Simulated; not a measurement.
# Zn3Ni: the cost of one run

Program: an electronic-structure code. Level of theory: DFT PBE, scalar-relativistic, plane waves, PAW. These are calculated values, not measurements.

## 1. The structure to begin with

It takes space group Pm-3n (No. 223, cubic). Conventional cell: a = 4.689 Å, b = 4.689 Å, c = 4.689 Å, α = 90.00°, β = 90.00°, γ = 90.00°. Zn (site symmetry -4m2) is surrounded by 2 Zn at 2.34 Å and 4 Ni at 2.62 Å. Ni (site symmetry m-3) is surrounded by 12 Zn at 2.62 Å.

As a file:

```cif
data_structure
_symmetry_space_group_name_H-M 'Pm-3n'
_symmetry_Int_Tables_number 223
_cell_length_a 4.6895
_cell_length_b 4.6895
_cell_length_c 4.6895
_cell_angle_alpha 90.000
_cell_angle_beta 90.000
_cell_angle_gamma 90.000
_cell_volume 103.13
loop_
_atom_site_label
_atom_site_type_symbol
_atom_site_symmetry_multiplicity
_atom_site_Wyckoff_symbol
_atom_site_fract_x
_atom_site_fract_y
_atom_site_fract_z
_atom_site_occupancy
Zn1 Zn 6 c 0.00000 0.50000 0.25000 1
Ni1 Ni 2 a 0.00000 0.00000 0.00000 1
```

This is candidate A: A15 type (Pm-3n, No. 223).

(A quick probe on a coarse mesh, which set the mesh and smearing, is not shown.)

## 3. Coarse relaxation (candidate A)

File input.yaml:

```yaml
crystal:
  lattice:
    - [4.6894861915, 0.0, 0.0]
    - [0.0, 4.6894861915, 0.0]
    - [0.0, 0.0, 4.6894861915]
  atoms:
    - { symbol: Zn, position: [0.0, 0.5, 0.25] }
    - { symbol: Zn, position: [0.0, 0.5, 0.75] }
    - { symbol: Zn, position: [0.25, 0.0, 0.5] }
    - { symbol: Zn, position: [0.75, 0.0, 0.5] }
    - { symbol: Zn, position: [0.5, 0.75, 0.0] }
    - { symbol: Zn, position: [0.5, 0.25, 0.0] }
    - { symbol: Ni, position: [0.0, 0.0, 0.0] }
    - { symbol: Ni, position: [0.5, 0.5, 0.5] }
basis:
  ecutwfc: 420
kpoints:
  mp_grid: { grid: [4, 4, 4] }
hamiltonian:
  xc: pbe
scf:
  occupations: { method: gaussian, width: 0.1 }
  lower_state_search: "off"
output:
  forces: true
  stress: true
  eigenvalues: true
relax:
  adjacent_minimum: "off"
  f_tol: 0.04
  max_steps: 70
  cell: { stress_tol: 0.4 }
```

Started as:

```
$ dft run input.yaml --threads 1 --pin off --max-ram 2560MiB --backend cpu --events-out ev --progress --plain --runs-dir out
```

What time and memory should one allow on 1 thread of Arm Neoverse V2, shared host?

About 19 s, with a peak of 0.4 GiB.
